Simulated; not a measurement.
# Cd3SeS2: a closer look at a trial structure, part 3 of 4

The task, for Cd3SeS2: compute bands, density of states and charges, tighten the relaxation and test it by its phonons.

DFT PBE, scalar-relativistic, plane waves, PAW.

## 5. Relaxing to 0.001 eV/Å, on the response runs' mesh and smearing

File input.yaml:

```yaml
crystal:
  lattice:
    - [4.2568203967, 0.0, 0.0]
    - [-2.1284101983, 3.6865146029, 0.0]
    - [0.0, 0.0, 20.8238974]
  atoms:
    - { symbol: Cd, position: [0.6666666667, 0.3333333333, 0.007024] }
    - { symbol: Cd, position: [0.6666666667, 0.3333333333, 0.330783] }
    - { symbol: Cd, position: [0.6666666667, 0.3333333333, 0.66901] }
    - { symbol: Cd, position: [0.0, 0.0, 0.168797] }
    - { symbol: Cd, position: [0.0, 0.0, 0.492792] }
    - { symbol: Cd, position: [0.0, 0.0, 0.830818] }
    - { symbol: Se, position: [0.0, 0.0, 0.621738] }
    - { symbol: Se, position: [0.0, 0.0, 0.959756] }
    - { symbol: S, position: [0.6666666667, 0.3333333333, 0.130303] }
    - { symbol: S, position: [0.6666666667, 0.3333333333, 0.454341] }
    - { symbol: S, position: [0.6666666667, 0.3333333333, 0.792299] }
    - { symbol: S, position: [0.0, 0.0, 0.292338] }
basis:
  ecutwfc: 420
kpoints:
  mp_grid: { grid: [6, 6, 2] }
hamiltonian:
  xc: pbe
scf:
  occupations: { method: fixed }
output:
  forces: true
  stress: true
  eigenvalues: true
  write_density: true
  write_potential: true
  elf: true
  volumetric_format: npy
relax:
  adjacent_minimum: "off"
  f_tol: 0.001
  max_steps: 60
  cell: { stress_tol: 0.01 }
```

Command:

```console
$ dft run input.yaml --threads 4 --pin off --max-ram 8192MiB --backend cpu --events-out ev --progress --plain --runs-dir out
```

Log:

```text
Warning: RAYON_NUM_THREADS=4 ignored (pool sized by the plan → 4); use --threads N
[... 10 set-up lines as earlier in the session ...]
Crystal: 12 atoms, lattice volume = 326.786 Å³
Basis set: ecut = 420 eV, 6351 PW (Γ), exchange–correlation on 60×60×288 points (8 copies of the dense FFT grid, shifted against one another)
Bands: 106, of which v1, the nominal top of the filled ones, is band 88 counted from 1 (87 counted from 0)
[... 2 set-up lines as earlier in the session ...]
k-points: 14 of 72 (time reversal used)
[... 10 set-up lines as earlier in the session ...]
SCF iter   1: F=—  HF=-64080.820908 eV  |F-HF|=—  |Δ(HF+E_count)|=         —  Δρ=7.51e-4  dr2=4.21e-3  ethr=1.77e-3  ⟨swp⟩=4.9  Hψ=4390  notcnv=0  defer=216
preconditioner: auto → Resta (q_TF=auto, 2.461 Å⁻¹)  ε∞=4.5  [insulator: Δε(μ)=0.693 eV  Ē_g=11.394 eV  n_scr=82 (ndim 8)  ℏωp=21.3 eV  f_vac=0.169  ε∞_Penn≈4.5]
SCF iter   2: F=—  HF=-64080.824800 eV  |F-HF|=—  |Δ(HF+E_count)|=   3.89e-3  Δρ=3.82e-4  dr2=8.69e-4  ethr=2.39e-6  ⟨swp⟩=2.0  Hψ=2492  notcnv=0  defer=224
SCF iter   3: F=—  HF=-64080.824934 eV  |F-HF|=—  |Δ(HF+E_count)|=   1.35e-4  Δρ=1.40e-4  dr2=8.19e-5  ethr=4.94e-7  ⟨swp⟩=2.0  Hψ=2244  notcnv=0  defer=224
SCF iter   4: F=—  HF=-64080.824609 eV  |F-HF|=—  |Δ(HF+E_count)|=   3.25e-4  Δρ=6.45e-5  dr2=1.90e-5  ethr=4.65e-8  ⟨swp⟩=2.0  Hψ=2075  notcnv=0  defer=164
SCF iter   5: F=—  HF=-64080.824632 eV  |F-HF|=—  |Δ(HF+E_count)|=   2.29e-5  Δρ=1.83e-5  dr2=1.95e-6  ethr=1.08e-8  ⟨swp⟩=2.0  Hψ=2082  notcnv=0  defer=169
SCF iter   6: F=—  HF=-64080.824634 eV  |F-HF|=—  |Δ(HF+E_count)|=   1.87e-6  Δρ=8.06e-6  dr2=2.44e-7  ethr=1.11e-9  ⟨swp⟩=2.0  Hψ=2217  notcnv=0  defer=173
SCF iter   7: F=-64080.824634 eV  HF=-64080.824634 eV  |F-HF|=4.30e-8  |Δ(HF+E_count)|=   3.31e-7  Δρ=3.27e-6  dr2=4.84e-8  ethr=5.68e-11  ⟨swp⟩=15.1  Hψ=11085  notcnv=0
SCF 1 converged in 7 iterations: F = -64080.824634 eV  dr2 = 4.84e-8
relax step   1: F+E_penalty+E_count = -64080.82463414 eV  Δ(F+E_penalty+E_count) = +0.000e0 eV  max|allowed force component| = 4.353e-3 eV/Å  Δτ_max = 0.0000 Å  P = +0.003 GPa  Ω = 326.786 Å³  (7 SCF iters, dr2 threshold 1.00e-7 eV, accepted)
Crystal: 12 atoms, lattice volume = 326.816 Å³
Initial density: handed on by an earlier stage of this run
Initial wavefunctions: those handed on with the density
iter 1 solved again at ethr=1.82e-9 eV; its pass at ethr=3.10e-3 eV (dr2=3.20e-6 eV) is discarded
SCF iter   1: F=—  HF=-64080.824695 eV  |F-HF|=—  |Δ(HF+E_count)|=         —  Δρ=3.77e-5  dr2=3.24e-6  ethr=1.82e-9  ⟨swp⟩=2.3  Hψ=4761  notcnv=0  defer=163
preconditioner: auto → Resta (q_TF=auto, 2.461 Å⁻¹)  ε∞=4.5  [insulator: Δε(μ)=0.710 eV  Ē_g=11.381 eV  n_scr=82 (ndim 8)  ℏωp=21.3 eV  f_vac=0.168  ε∞_Penn≈4.5]
SCF iter   2: F=—  HF=-64080.824636 eV  |F-HF|=—  |Δ(HF+E_count)|=   5.91e-5  Δρ=1.76e-5  dr2=6.37e-7  ethr=1.82e-9  ⟨swp⟩=2.0  Hψ=2147  notcnv=0  defer=163
SCF iter   3: F=—  HF=-64080.824635 eV  |F-HF|=—  |Δ(HF+E_count)|=   8.07e-8  Δρ=3.29e-6  dr2=4.68e-8  ethr=3.62e-10  ⟨swp⟩=2.0  Hψ=2217  notcnv=0  defer=163
SCF iter   4: F=—  HF=-64080.824635 eV  |F-HF|=—  |Δ(HF+E_count)|=   2.46e-8  Δρ=1.18e-6  dr2=7.14e-9  ethr=2.66e-11  ⟨swp⟩=2.0  Hψ=2147  notcnv=0  defer=163
SCF iter   5: F=-64080.824636 eV  HF=-64080.824636 eV  |F-HF|=6.40e-10  |Δ(HF+E_count)|=   4.64e-9  Δρ=4.54e-7  dr2=1.08e-9  ethr=1.00e-12  ⟨swp⟩=10.4  Hψ=9074  notcnv=0
SCF 2 converged in 5 iterations: F = -64080.824636 eV  dr2 = 1.08e-9
relax step   2: F+E_penalty+E_count = -64080.82463550 eV  Δ(F+E_penalty+E_count) = -1.364e-6 eV  max|allowed force component| = 1.953e-3 eV/Å  Δτ_max = 0.0006 Å  P = -0.001 GPa  Ω = 326.816 Å³  energy of the carried Pulay correction = -6.446e-6 eV  (5 SCF iters, dr2 threshold 1.18e-9 eV, accepted)
Crystal: 12 atoms, lattice volume = 326.807 Å³
iter 1 solved again at ethr=3.51e-10 eV; its pass at ethr=3.10e-3 eV (dr2=6.18e-7 eV) is discarded
SCF iter   1: F=—  HF=-64080.824697 eV  |F-HF|=—  |Δ(HF+E_count)|=         —  Δρ=1.74e-5  dr2=6.63e-7  ethr=3.51e-10  ⟨swp⟩=2.0  Hψ=5278  notcnv=0  defer=84
preconditioner: auto → Resta (q_TF=auto, 2.461 Å⁻¹)  ε∞=4.5  [insulator: Δε(μ)=0.710 eV  Ē_g=11.382 eV  n_scr=82 (ndim 8)  ℏωp=21.3 eV  f_vac=0.168  ε∞_Penn≈4.5]
SCF iter   2: F=—  HF=-64080.824638 eV  |F-HF|=—  |Δ(HF+E_count)|=   5.84e-5  Δρ=8.54e-6  dr2=1.47e-7  ethr=3.51e-10  ⟨swp⟩=2.0  Hψ=2115  notcnv=0  defer=84
SCF iter   3: F=—  HF=-64080.824638 eV  |F-HF|=—  |Δ(HF+E_count)|=   1.52e-8  Δρ=1.72e-6  dr2=9.25e-9  ethr=8.33e-11  ⟨swp⟩=2.0  Hψ=2217  notcnv=0  defer=84
SCF iter   4: F=—  HF=-64080.824638 eV  |F-HF|=—  |Δ(HF+E_count)|=   2.78e-9  Δρ=6.32e-7  dr2=1.62e-9  ethr=5.25e-12  ⟨swp⟩=2.0  Hψ=2273  notcnv=0  defer=84
SCF iter   5: F=-64080.824638 eV  HF=-64080.824638 eV  |F-HF|=1.24e-10  |Δ(HF+E_count)|=  3.64e-10  Δρ=2.26e-7  dr2=1.79e-10  ethr=1.00e-12  ⟨swp⟩=7.1  Hψ=9170  notcnv=0
SCF 3 converged in 5 iterations: F = -64080.824638 eV  dr2 = 1.79e-10
relax step   3: F+E_penalty+E_count = -64080.82463839 eV  Δ(F+E_penalty+E_count) = -2.887e-6 eV  max|allowed force component| = 9.421e-4 eV/Å  Δτ_max = 0.0004 Å  P = +0.000 GPa  Ω = 326.807 Å³  energy of the carried Pulay correction = -4.495e-6 eV  (5 SCF iters, dr2 threshold 2.38e-10 eV, accepted)
Initial wavefunctions: pseudopotential atomic-orbital guess (no wavefunctions were taken with the density)
iter 1 solved again at ethr=5.60e-8 eV; its pass at ethr=3.10e-3 eV (dr2=9.85e-5 eV) is discarded
SCF iter   1: F=—  HF=-64080.824988 eV  |F-HF|=—  |Δ(HF+E_count)|=         —  Δρ=1.50e-6  dr2=3.31e-9  ethr=5.60e-8  ⟨swp⟩=3.1  Hψ=8076  notcnv=0  defer=224
eigensolver tolerance schedule: the retry pair's looser diagonalisation over-reported the residual by 29719.71 of it (diagonalisation noise at 1.16 of the residual, at the tolerance the schedule requests for it); recorded, not acted on — ethr = c·dr2/N_el stays at c = 1.0e-1
preconditioner: auto → Resta (q_TF=auto, 2.461 Å⁻¹)  ε∞=4.5  [insulator: Δε(μ)=0.710 eV  Ē_g=11.388 eV  n_scr=82 (ndim 8)  ℏωp=21.3 eV  f_vac=0.168  ε∞_Penn≈4.5]
SCF iter   2: F=—  HF=-64080.824646 eV  |F-HF|=—  |Δ(HF+E_count)|=   3.42e-4  Δρ=7.89e-7  dr2=1.09e-9  ethr=1.88e-12  ⟨swp⟩=3.2  Hψ=3784  notcnv=0  defer=177
SCF iter   3: F=—  HF=-64080.824646 eV  |F-HF|=—  |Δ(HF+E_count)|=  2.33e-10  Δρ=5.40e-7  dr2=4.50e-10  ethr=1.00e-12  ⟨swp⟩=1.0  Hψ=1321  notcnv=0  defer=177
SCF iter   4: F=—  HF=-64080.824646 eV  |F-HF|=—  |Δ(HF+E_count)|=  3.20e-10  Δρ=1.07e-7  dr2=2.74e-11  ethr=1.00e-12  ⟨swp⟩=1.5  Hψ=1342  notcnv=0  defer=177
SCF iter   5: F=—  HF=-64080.824646 eV  |F-HF|=—  |Δ(HF+E_count)|=  2.18e-11  Δρ=7.99e-8  dr2=9.48e-12  ethr=1.00e-12  ⟨swp⟩=1.0  Hψ=1321  notcnv=0  defer=177
SCF iter   6: F=—  HF=-64080.824646 eV  |F-HF|=—  |Δ(HF+E_count)|=  7.28e-12  Δρ=6.77e-8  dr2=6.66e-12  ethr=1.00e-12  ⟨swp⟩=11.6  Hψ=7671  notcnv=0
SCF iter   7: F=-64080.824646 eV  HF=-64080.824646 eV  |F-HF|=7.28e-12  |Δ(HF+E_count)|=  7.28e-12  Δρ=5.02e-8  dr2=3.55e-12  ethr=1.00e-12  ⟨swp⟩=4.0  Hψ=4800  notcnv=0
SCF 4 converged in 7 iterations: F = -64080.824646 eV  dr2 = 3.55e-12
relax step   4: F+E_penalty+E_count = -64080.82464594 eV  Δ(F+E_penalty+E_count) = -7.546e-6 eV  max|allowed force component| = 9.419e-4 eV/Å  Δτ_max = 0.0000 Å  P = +0.000 GPa  Ω = 326.807 Å³  stress off target by 9.78e-4 GPa  SCF on the basis re-selected at this cell (its energy is not comparable with the rows above)  (7 SCF iters)
basis re-selected at this cell: Δ(F+E_penalty+E_count) = -7.546e-6 eV, ΔP = -0.000 GPa vs the last step (what re-selecting the basis moved, of the pressure what is left beyond the Pulay correction that the steps carried, after the strain that the cell walked since its last selection, with what the two solves' SCF thresholds leave and, on support functions, any second-order correction that the steps lacked; it is no measure of the basis error at this ecutwfc). This SCF's stress stands 9.78e-4 GPa from its target on what of the cell is left free (relax.cell.stress_tol is 1.00e-2 GPa) and its largest allowed force component is 9.42e-4 eV/Å (relax.f_tol is 1.00e-3 eV/Å): within both
SCF converged after 7 iterations
Free energy (F): -64080.824646 eV
Harris-Foulkes:  -64080.824646 eV  (|F-HF|=7.28e-12)
Internal energy: -64080.824646 eV  (E = F + TS)
E sigma→0 (E₀):  -64080.824646 eV
Fermi energy:    6.609873 eV
--- Per-component energies (eV) ---
  E_band       = -3907.190026
  E_kinetic    = 3688.926893
  E_local      = -30503.480468  (includes V_loc(G=0)·N_el)
  E_nonlocal   = -875.563367
  E_hartree    = 14240.246484
  E_xc         = -1654.601854
  E_vxc        = -1872.101406  (∫ρ·V_xc dr)
  E_paw        = -30725.390748  (= ΣΔE_a)
  E_vpaw       = -2825.463467  (= ΣTr[D̂ρ^β])
  E_aug_tail   = -0.001154  (compensation charges beyond the density's cutoff)
  E_ewald      = -18250.960432
  E_smearing   = -0.000000  (= −TS)
  E_closure    = -0.000000  (closes the sum)
  Σ components = -64080.824646   (vs F -64080.824646, Δ=0.00e0)
--- Forces (eV/Å), atoms counted from 1 ---
  atom   1  Cd     0.00000000     0.00000000     0.00032387
  atom   2  Cd     0.00000000     0.00000000     0.00047018
  atom   3  Cd     0.00000000     0.00000000     0.00031468
  atom   4  Cd     0.00000000    -0.00000000     0.00033705
  atom   5  Cd    -0.00000000    -0.00000000    -0.00011860
  atom   6  Cd    -0.00000000    -0.00000000    -0.00016935
  atom   7  Se    -0.00000000    -0.00000000     0.00066394
  atom   8  Se    -0.00000000    -0.00000000     0.00081194
  atom   9  S      0.00000000     0.00000000    -0.00091419
  atom  10  S      0.00000000     0.00000000    -0.00039829
  atom  11  S      0.00000000     0.00000000    -0.00094185
  atom  12  S     -0.00000000    -0.00000000    -0.00037853
  max |Σ_I F_I| component: 8.53e-7 eV/Å
--- Stress (GPa, compression-positive) ---
        0.000772      -0.000000       0.000000
       -0.000000       0.000772       0.000000
        0.000000       0.000000      -0.000978
  P = ⅓ Tr σ = 0.0002 GPa (0.002 kbar)
--- Band table (eV; the first three rows and the last of 14) ---
  k-point 0: bands = ["-94.9561", "-94.9501", "-94.9232", "-94.9177", "-94.8611", "-94.8301", "-56.0361", "-56.0222", "-56.0222", "-56.0219", "-56.0215", "-56.0215", "-56.0032", "-55.9893", "-55.9893", "-55.9893", "-55.9891", "-55.9891", "-55.9353", "-55.9353", "-55.9226", "-55.9043", "-55.9043", "-55.8916", "-39.8785", "-39.8731", "-39.8731", "-39.8613", "-39.8613", "-39.8468", "-39.8415", "-39.8415", "-39.8297", "-39.8297", "-5.7348", "-5.6413", "-5.6310", "-5.4589", "-5.4431", "-5.3531", "-1.2254", "-1.2254", "-1.2105", "-1.2105", "-1.2032", "-1.1940", "-1.1940", "-1.1610", "-1.1610", "-1.1274", "-1.1022", "-1.0874", "-1.0874", "-1.0562", "-1.0562", "-0.8786", "-0.8786", "-0.8665", "-0.8665", "-0.8426", "-0.8426", "-0.8178", "-0.8065", "-0.8065", "-0.7908", "-0.7730", "-0.7730", "-0.7441", "-0.7441", "-0.5047", "2.3296", "3.1566", "3.2094", "4.8541", "4.9185", "5.6075", "5.6075", "5.7905", "5.7905", "5.8293", "5.8293", "6.1061", "6.1061", "6.3564", "6.5172", "6.5172", "6.6099", "6.6099", "7.3203", "8.5460", "8.5852", "8.8807", "9.1226", "9.1919", "12.2373", "12.3913", "12.6688", "12.6688", "12.8107", "12.8107", "12.8451", "12.8451", "12.9319", "13.0135", "13.0810", "13.3059"]
  k-point 1: bands = ["-94.9561", "-94.9501", "-94.9232", "-94.9177", "-94.8611", "-94.8301", "-56.0361", "-56.0222", "-56.0222", "-56.0218", "-56.0215", "-56.0215", "-56.0032", "-55.9893", "-55.9893", "-55.9893", "-55.9891", "-55.9891", "-55.9353", "-55.9353", "-55.9226", "-55.9043", "-55.9043", "-55.8916", "-39.8785", "-39.8731", "-39.8731", "-39.8613", "-39.8613", "-39.8468", "-39.8415", "-39.8415", "-39.8297", "-39.8297", "-5.7208", "-5.6930", "-5.5548", "-5.5312", "-5.3981", "-5.3644", "-1.2254", "-1.2254", "-1.2106", "-1.2106", "-1.1967", "-1.1938", "-1.1938", "-1.1641", "-1.1611", "-1.1611", "-1.0873", "-1.0873", "-1.0562", "-1.0562", "-1.0230", "-0.9589", "-0.8776", "-0.8776", "-0.8682", "-0.8682", "-0.8416", "-0.8416", "-0.8069", "-0.8069", "-0.7729", "-0.7729", "-0.7441", "-0.7441", "-0.6143", "-0.5916", "2.5471", "2.5948", "3.9355", "4.0526", "5.6119", "5.6119", "5.7388", "5.7564", "5.7564", "5.8101", "5.8681", "5.8681", "6.0939", "6.0939", "6.5254", "6.5254", "6.6047", "6.6047", "7.8519", "7.8788", "8.8607", "8.9033", "9.1086", "9.1970", "12.2282", "12.5570", "12.6262", "12.6782", "12.6782", "12.7425", "12.7425", "12.8716", "12.9809", "12.9809", "13.1074", "13.1074"]
  k-point 2: bands = ["-94.9561", "-94.9501", "-94.9232", "-94.9177", "-94.8611", "-94.8301", "-56.0361", "-56.0222", "-56.0222", "-56.0218", "-56.0216", "-56.0215", "-56.0032", "-55.9894", "-55.9894", "-55.9893", "-55.9892", "-55.9892", "-55.9354", "-55.9353", "-55.9226", "-55.9044", "-55.9043", "-55.8916", "-39.8784", "-39.8731", "-39.8731", "-39.8613", "-39.8613", "-39.8468", "-39.8415", "-39.8415", "-39.8297", "-39.8297", "-5.6535", "-5.5692", "-5.5599", "-5.4099", "-5.3957", "-5.3173", "-1.1923", "-1.1904", "-1.1739", "-1.1731", "-1.1564", "-1.1557", "-1.1500", "-1.1225", "-1.1184", "-1.0968", "-1.0667", "-1.0526", "-1.0364", "-1.0215", "-1.0096", "-0.8982", "-0.8904", "-0.8767", "-0.8644", "-0.8588", "-0.8505", "-0.8407", "-0.8072", "-0.8024", "-0.7827", "-0.7694", "-0.7407", "-0.7011", "-0.6766", "-0.4539", "2.4910", "3.1845", "3.2184", "4.4117", "4.4327", "4.7465", "5.0135", "5.1834", "5.2915", "5.3312", "5.5354", "5.5823", "5.7861", "5.8797", "5.9094", "6.1888", "6.2823", "6.4053", "8.4915", "9.2149", "9.2436", "9.6948", "9.9706", "10.0289", "11.8448", "11.9246", "12.0171", "12.0784", "12.1457", "12.9109", "12.9721", "13.0258", "13.1049", "13.2141", "13.2702", "13.5551"]
  k-point 13: bands = ["-94.9561", "-94.9501", "-94.9232", "-94.9177", "-94.8611", "-94.8301", "-56.0361", "-56.0224", "-56.0224", "-56.0218", "-56.0217", "-56.0217", "-56.0031", "-55.9896", "-55.9895", "-55.9894", "-55.9893", "-55.9892", "-55.9355", "-55.9355", "-55.9226", "-55.9045", "-55.9045", "-55.8915", "-39.8784", "-39.8732", "-39.8731", "-39.8613", "-39.8612", "-39.8468", "-39.8416", "-39.8415", "-39.8297", "-39.8297", "-5.3036", "-5.2968", "-5.2780", "-5.2714", "-5.2637", "-5.2443", "-1.1424", "-1.1147", "-1.0731", "-1.0585", "-1.0484", "-1.0409", "-1.0078", "-1.0070", "-1.0002", "-0.9888", "-0.9613", "-0.9361", "-0.8829", "-0.8800", "-0.8745", "-0.8735", "-0.8653", "-0.8591", "-0.8502", "-0.8239", "-0.8227", "-0.7933", "-0.7916", "-0.7638", "-0.4000", "-0.3891", "-0.3890", "-0.3777", "-0.3748", "-0.3656", "2.5450", "2.6263", "2.7412", "2.7874", "2.8645", "2.9406", "3.5834", "3.7171", "4.0722", "4.3095", "4.7820", "4.8046", "4.8448", "4.8673", "4.8821", "5.0417", "5.3117", "5.5060", "10.4720", "10.5005", "10.9179", "10.9877", "11.0273", "11.1438", "11.2074", "11.2735", "12.2752", "12.4090", "12.5464", "12.8047", "13.0315", "13.0722", "13.2804", "13.4163", "13.4166", "13.5787"]
--- Relaxed structure (3 steps of the walk, 3 accepted, 1 SCFs on fresh bases) ---
  F+E_penalty+E_count = -64080.82464594 eV   max|allowed force component| = 9.419e-4 eV/Å   (the final SCF, on the basis selected at the relaxed cell)
  cell:  # Å, volume = 326.8069 Å³
    - [4.256977105481761, -2.8868614199064172e-11, 6.498762836717417e-32]
    - [-2.12848855271588, 3.686650316690388, -2.8095792236620426e-32]
    - [3.183005047958522e-31, -7.763426946240297e-33, 20.823704425162674]
  atoms:
    - { symbol: Cd, position: [0.6666666666666665, 0.3333333333333333, 0.006998600003582282] }
    - { symbol: Cd, position: [0.6666666666666665, 0.3333333333333333, 0.33077051374910327] }
    - { symbol: Cd, position: [0.6666666666666665, 0.3333333333333333, 0.6689928125481464] }
    - { symbol: Cd, position: [-2.7755575615628957e-17, 9.751946256670336e-34, 0.16877736042149782] }
    - { symbol: Cd, position: [-2.775557561562898e-17, 1.5150345077142282e-33, 0.49276386048572346] }
    - { symbol: Cd, position: [-2.775557561562899e-17, 5.050115021531828e-34, 0.8307857965570332] }
    - { symbol: Se, position: [-2.7755575615628867e-17, 1.2189932854934404e-34, 0.6217543478202371] }
    - { symbol: Se, position: [-2.775557561562888e-17, 6.443250209595564e-34, 0.9597679666172563] }
    - { symbol: S, position: [0.6666666666666665, 0.3333333333333333, 0.13032238466307547] }
    - { symbol: S, position: [0.6666666666666665, 0.3333333333333333, 0.4543749740510246] }
    - { symbol: S, position: [0.6666666666666665, 0.3333333333333333, 0.7923269008164113] }
    - { symbol: S, position: [-2.7755575615628843e-17, 2.6121284675391346e-34, 0.2923634822669086] }
```

Wall time 48 s (4 threads of Arm Neoverse V2, shared host); peak memory 1.2 GiB.

Step by step:

| step | E - E(step 1) (eV/cell) | largest force component (eV/Å) | pressure (GPa) | volume (Å³) |
| --- | --- | --- | --- | --- |
| 1 | 0.0000 | 0.0044 | 0.00 | 326.79 |
| 2 | 0.0000 | 0.0020 | 0.00 | 326.82 |
| 3 | 0.0000 | 0.0009 | 0.00 | 326.81 |
| 4 | 0.0000 | 0.0009 | 0.00 | 326.81 |

Step 1 is the start. Step 4 repeats the geometry before it on a plane-wave basis chosen anew for that cell, so its energy need not be comparable with the rows above.

|  | before | after | change |
| --- | --- | --- | --- |
| a (Å) | 4.257 | 4.257 | 0.0 % |
| b (Å) | 4.257 | 4.257 | 0.0 % |
| c (Å) | 20.824 | 20.824 | 0.0 % |
| volume (Å³/atom) | 27.23 | 27.23 | 0.0 % |
| shortest distance (Å) | 2.567 | 2.568 | 0.0 % |
| space group (0.01 Å) | P3m1 | P3m1 | same |

Forces and stress were held to the start's 6 operations: a distortion of lower symmetry was not tested.

Density in a lattice plane of the grid's cell (edges 4.26 and 20.82 Å, at 0.000 of the third edge), which holds Cd and Se and S.

Ten even steps from '0' (0.02 e/Å³) to '9' (31.06 e/Å³):
```
900000
000000
400000
100000
000000
000000
100000
200000
000000
710001
000000
000000
000000
000000
000000
100000
400000
000000
000000
000000
```
Columns run along the first of these edges and rows up along the second, over one cell in 6 and 20 even steps from the bottom left corner. Atoms in the plane (fractional): Cd at (1.00, 0.17), Cd at (1.00, 0.49), Cd at (1.00, 0.83), Se at (1.00, 0.62), Se at (1.00, 0.96), S at (1.00, 0.29).

ELF in the same plane.

Ten even steps from ' ' (0.01) to '@' (0.88):
```
..%%++  ++%%
**++..  ..++
##==..::..==
++::==##==::
    ::==::  
--::......::
##%%--..--%%
++%%++  ++%%
::::      ::
@@==..==..==
--..==##==..
    ..::..  
##++......++
  @@==..==@@
@@%%::  ::%%
++::..  ..::
##----##----
....--**--..
..    ..    
%%%%::..::%%
```
Columns run along the first of these edges and rows up along the second, over one cell in 6 and 20 even steps from the bottom left corner. Atoms in the plane (fractional): Cd at (1.00, 0.17), Cd at (1.00, 0.49), Cd at (1.00, 0.83), Se at (1.00, 0.62), Se at (1.00, 0.96), S at (1.00, 0.29).

Both are smooth fields of the valence electrons: close to the nuclei they are not physical.

Outside the cores ELF peaks at 0.89 in the shell around S, 0.8 Å from S; 0.82 in the shell around Se, 0.9 Å from Se; 0.81 on the Se–Cd line, 0.9 Å from Se.

(Part 3 of 4 ends here.)
